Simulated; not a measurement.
# RaSi (CsCl type): from the first guess to the electronic structure, part 2 of 2

Aim: bring RaSi (CsCl type) to zero pressure, then compute its bands, density of states and charges. The start comes from a prototype table, not from a measured structure.

DFT r²SCAN, scalar-relativistic, plane waves, PAW (the target; the first runs use scalar-relativistic PBE). The steps go on from the part before.

### Step 10. Bands and density of states at the final cell

input.yaml

```yaml
crystal:
  lattice:
    - [4.1375823014, 0.0, 0.0]
    - [0.0, 4.1375823014, 0.0]
    - [0.0, 0.0, 4.1375823014]
  atoms:
    - { symbol: Ra, position: [0.0, 0.0, 0.0] }
    - { symbol: Si, position: [0.5, 0.5, 0.5] }
basis:
  ecutwfc: 600
  ecutrho_ratio: 5
kpoints:
  mp_grid: { grid: [8, 8, 8] }
  band_path:
    path:
      - [[0.0, 0.0, 0.0], [0.0, 0.5, 0.0], [0.5, 0.5, 0.0], [0.0, 0.0, 0.0], [0.5, 0.5, 0.5], [0.0, 0.5, 0.0]]
      - [[0.5, 0.5, 0.5], [0.5, 0.5, 0.0]]
    npoints: 14
hamiltonian:
  xc: r2scan
scf:
  occupations: { method: gaussian, width: 0.05 }
  n_extra_bands: 11
output:
  forces: true
  stress: true
  eigenvalues: true
  populations: true
  dos: { projected: true, de: 0.02, nscf_kmesh: { grid: [12, 12, 12] } }
  bader: true
```

The program printed:

```text
Warning: RAYON_NUM_THREADS=2 ignored (pool sized by the plan → 2); use --threads N
scf.n_extra_bands = 11 over 12 filled bands (N_el = 24.0): the run solves 23 bands
Engine: dft, x86_64-unknown-linux-gnu
Pseudopotentials: kind: paw
Pseudopotential: Ra, paw, valence charge 20, recommended cutoff 540 eV (normal), Ra.paw
Pseudopotential: Si, paw, valence charge 4, recommended cutoff 500 eV (meta_gga), Si.paw
Functional definition: r2SCAN
  parameter k0 = 0.174
  parameter k1 = 0.065
  parameter a1 = 4.9479
  exchange = r2scan_x(k0 = k0, k1 = k1, a1 = a1)
  correlation = r2scan_c
Crystal: 2 atoms, lattice volume = 70.834 Å³
Basis set: ecut = 600 eV, 2373 PW (Γ), exchange–correlation on 160×160×160 points (64 copies of the dense FFT grid, shifted against one another)
Bands: 23, of which v1, the nominal top of the filled ones, is band 12 counted from 1 (11 counted from 0)
Symmetry: 48 space group operations
Space group: Pm-3m (ITA 221), of the structure as read, at distance tolerance 4.1e-5 Å
k-points: 35 of 512
Non-local potential: Ra, projectors of the file, l = 0: 3, l = 1: 3, l = 2: 3, l = 3: 3
Non-local potential: Si, projectors of the file, l = 0: 2, l = 1: 2, l = 2: 2
PAW form: soft (Blöchl's): semilocal exchange-correlation on the pseudo side does not see the compensation charge
PAW frozen core: Ra, regenerated for the run's functional (the file was generated under x = pbe(κ = 0.804, μ = 0.2195149727645171), c = pbe(β = 0.06672455060314922))
PAW frozen core: Si, regenerated for the run's functional (the file was generated under x = pbe(κ = 0.804, μ = 0.2195149727645171), c = pbe(β = 0.06672455060314922))
PAW one-centre angular grid: Ra, 590 points (default); XC on its mesh's 661 points in the sphere
PAW one-centre angular grid: Si, 302 points (default); XC on 160 Gauss nodes
Initial density: superposition of atomic densities (chi_scale 0.1, normalization cell, long waves kept (reshape's long-wave potential 0.00 eV rms))
Initial wavefunctions: pseudopotential atomic-orbital guess
Functional: x = r2scan, c = r2scan; τ floored in thin density (d = 2e-4 eV/Å³)
iter 1 solved again at ethr=4.23e-4 eV; its pass at ethr=3.10e-3 eV (dr2=1.01e-1 eV) is discarded
SCF iter   1: F=—  HF=-16006.127653 eV  |F-HF|=—  |Δ(HF+E_count)|=         —  Δρ=1.27e-2  dr2=1.02e-1  dr2_τ=1.98e-3  ethr=4.23e-4  ⟨swp⟩=2.6  Hψ=6501  notcnv=0
preconditioner: auto → Resta (q_TF=auto, 2.278 Å⁻¹)  ε∞=2.3  [insulator: Δε(μ)=0.091 eV  Ē_g=13.586 eV  σ=0.050 eV  W_gap=0.67  n_scr=18 (ndim 8)  ℏωp=15.3 eV  f_vac=0.000  D(μ)=1.54/eV (n_scr^D=6)  ε∞_Penn≈2.3]
SCF iter   2: F=—  HF=-16006.280022 eV  |F-HF|=—  |Δ(HF+E_count)|=   1.52e-1  Δρ=7.67e-3  dr2=3.95e-2  dr2_τ=6.73e-4  ethr=4.23e-4  ⟨swp⟩=3.5  Hψ=1567  notcnv=0
SCF iter   3: F=—  HF=-16006.307836 eV  |F-HF|=—  |Δ(HF+E_count)|=   2.78e-2  Δρ=1.24e-3  dr2=1.29e-3  dr2_τ=8.52e-5  ethr=1.65e-4  ⟨swp⟩=3.1  Hψ=1675  notcnv=0
SCF iter   4: F=—  HF=-16006.309030 eV  |F-HF|=—  |Δ(HF+E_count)|=   1.19e-3  Δρ=2.55e-4  dr2=3.61e-5  dr2_τ=1.39e-6  ethr=5.39e-6  ⟨swp⟩=2.0  Hψ=1319  notcnv=0
SCF iter   5: F=—  HF=-16006.309074 eV  |F-HF|=—  |Δ(HF+E_count)|=   4.40e-5  Δρ=5.66e-5  dr2=1.96e-6  dr2_τ=2.89e-8  ethr=1.50e-7  ⟨swp⟩=2.0  Hψ=1013  notcnv=0
SCF iter   6: F=-16006.309077 eV  HF=-16006.309077 eV  |F-HF|=3.07e-8  |Δ(HF+E_count)|=   3.01e-6  Δρ=5.67e-6  dr2=1.77e-8  dr2_τ=5.75e-10  ethr=4.17e-10  ⟨swp⟩=7.1  Hψ=4875  notcnv=0
SCF 1 converged in 6 iterations: F = -16006.309077 eV  dr2 = 1.77e-8
NSCF: frozen V_eff on 86 k-points
NSCF: frozen V_eff on 84 k-points
SCF converged after 6 iterations
Free energy (F): -16006.309077 eV
Harris-Foulkes:  -16006.309077 eV  (|F-HF|=3.07e-8)
Internal energy: -16006.307110 eV  (E = F + TS)
E sigma→0 (E₀):  -16006.308094 eV
Entropy (-TS):   -0.001967 eV (-0.983 meV/atom)
Fermi energy:    8.922125 eV
--- Per-component energies (eV) ---
  E_band       = -589.546741
  E_kinetic    = 361.508600
  E_local      = -3208.454144  (includes V_loc(G=0)·N_el)
  E_nonlocal   = 507.836586
  E_hartree    = 1214.638552
  E_xc         = -636.122515
  E_vxc        = -266.173813  (∫ρ·V_xc dr)
  E_paw        = -11968.869705  (= ΣΔE_a)
  E_vpaw       = -429.035933  (= ΣTr[D̂ρ^β])
  E_aug_tail   = 0.000232  (compensation charges beyond the density's cutoff)
  E_vtau       = 15.490029  (kinetic-family band-sum trace: ∫τ·v_τ [+ j·A + Jᵃ·Aᵃ] dr)
  E_ewald      = -2277.144234
  E_core_change = 0.299517  (= ΣΔE_core)
  E_smearing   = -0.001967  (= −TS)
  E_closure    = -0.000000  (closes the sum)
  Σ components = -16006.309077   (vs F -16006.309077, Δ=0.00e0)
--- Forces (eV/Å), atoms counted from 1 ---
  atom   1  Ra    -0.00000000    -0.00000000    -0.00000000
  atom   2  Si     0.00000000    -0.00000000    -0.00000000
  max |Σ_I F_I| component: 2.30e-31 eV/Å
--- Stress (GPa, compression-positive) ---
       -0.002276      -0.000000       0.000000
       -0.000000      -0.002276       0.000000
        0.000000       0.000000      -0.002276
  P = ⅓ Tr σ = -0.0023 GPa (-0.023 kbar)
--- Band table (eV; the first three rows and the last of 35) ---
  k-point 0: bands = ["-56.2145", "-56.2145", "-56.2051", "-56.2051", "-56.2051", "-21.7692", "-2.8839", "-2.8839", "-2.8839", "0.9823", "9.8680", "9.8680", "10.0979", "10.0979", "10.0979", "13.1263", "15.1002", "15.1002", "15.1002", "17.0086", "17.0086", "17.0086", "18.1921"]
  k-point 1: bands = ["-56.2145", "-56.2144", "-56.2051", "-56.2051", "-56.2051", "-21.7635", "-3.0666", "-2.8686", "-2.8686", "1.2048", "8.9093", "9.9712", "9.9712", "9.9833", "10.7732", "13.8398", "15.0103", "15.0103", "15.1905", "15.9924", "17.4340", "17.4340", "18.5397"]
  k-point 2: bands = ["-56.2145", "-56.2143", "-56.2052", "-56.2052", "-56.2051", "-21.7497", "-3.4511", "-2.8313", "-2.8313", "1.7333", "7.5980", "9.6727", "9.6727", "10.3171", "12.0230", "14.6391", "15.0290", "15.0562", "15.0562", "15.4523", "18.0085", "18.0085", "18.0500"]
  k-point 34: bands = ["-56.2139", "-56.2139", "-56.2053", "-56.2053", "-56.2053", "-21.6566", "-3.4379", "-3.4379", "-3.4379", "2.8845", "6.6035", "6.6035", "6.6035", "15.1006", "15.1006", "15.1006", "17.8222", "17.8222", "17.8222", "18.1126", "18.1126", "18.3768", "18.3768"]
--- Löwdin populations: 2 sites ---
  site symbol       q [e]
     0     Ra     18.4123
     1     Si      5.2747
  spilling = 0.013041 (of n_electrons = 24.000000)
--- Bader charges: 2 sites ---
  site symbol  charge [e]  shift [e]
     0     Ra      1.2223     0.0000
     1     Si     -1.2223     0.0000
  estimated error of the sums over rays = 1.2e-4 e
```

Wall time 32 s (2 threads of an x86-64 CPU, shared host); peak memory 0.78 GiB.

In short: volume 35.417 Å³/atom, pressure 0.00 GPa, a metal on this mesh.

Band energies at the corners of the path (eV from the Fermi level), the three nearest on each side:

| point | filled | empty |
| --- | --- | --- |
| Γ | -7.94 | 0.95 0.95 1.18 |
| X | -6.31 -2.89 | 0.35 0.35 2.21 |
| M | -6.89 -0.70 -0.70 | 1.26 1.38 3.77 |
| R | -2.32 -2.32 -2.32 | 6.18 6.18 6.18 |

Where fewer filled levels are listed, no further ones lie within 9 eV under the Fermi level in the band file.

Bands that cross the Fermi level on the path (counted from 0), with the number of crossings: 10: 3, 11: 4, 12: 3.

States per cell in windows of 1 eV (zero at the Fermi level), total and by projection:

| from | to | total | Si 3p | Si 3s | Ra 7s |
| --- | --- | --- | --- | --- | --- |
| -7 | -6 | 1.82 | 0.02 | 1.57 | 0.11 |
| -6 | -5 | 0.00 | 0.00 | 0.00 | 0.00 |
| -5 | -4 | 0.00 | 0.00 | 0.00 | 0.00 |
| -4 | -3 | 0.00 | 0.00 | 0.00 | 0.00 |
| -3 | -2 | 0.28 | 0.20 | 0.01 | 0.05 |
| -2 | -1 | 2.04 | 1.63 | 0.04 | 0.16 |
| -1 | 0 | 1.60 | 1.36 | 0.03 | 0.02 |
| 0 | 1 | 1.98 | 1.70 | 0.02 | 0.02 |
| 1 | 2 | 0.34 | 0.13 | 0.00 | 0.04 |
| 2 | 3 | 1.40 | 0.09 | 0.00 | 0.19 |
| 3 | 4 | 0.91 | 0.03 | 0.00 | 0.15 |
| 4 | 5 | 2.96 | 0.08 | 0.05 | 0.18 |
| 5 | 6 | 2.20 | 0.11 | 0.03 | 0.11 |

### Step 11. Results

This closing draws on all 2 parts. Changes of volume or cell count from the first structure of part 1.

```
                 quantity                                                                      value
              space group                                                            Pm-3m (No. 221)
        conventional cell  a = 4.138 Å, b = 4.138 Å, c = 4.138 Å, α = 90.00°, β = 90.00°, γ = 90.00°
                   volume                                                             35.417 Å³/atom
                 pressure                                                                   0.00 GPa
                      gap                                                               none (metal)
states at the Fermi level                                                        1.6 per eV per cell
            Bader charges                                                       Ra +1.22; Si -1.22 e
```

In words: From the first run shown, the volume went from 39.45 to 35.42 Å³/atom (-10.2 %) in 7 runs, where the pressure is zero within 0.01 GPa. There is no gap at this level of theory; the largest share of the states at the Fermi level is Si 3p (94 % of the projected weight). Ra gives up the most charge, +1.22 e by Bader's partition. Spin–orbit coupling is left out, though the cell holds Ra; in elements this heavy it can shift levels and gaps by tenths of an eV.
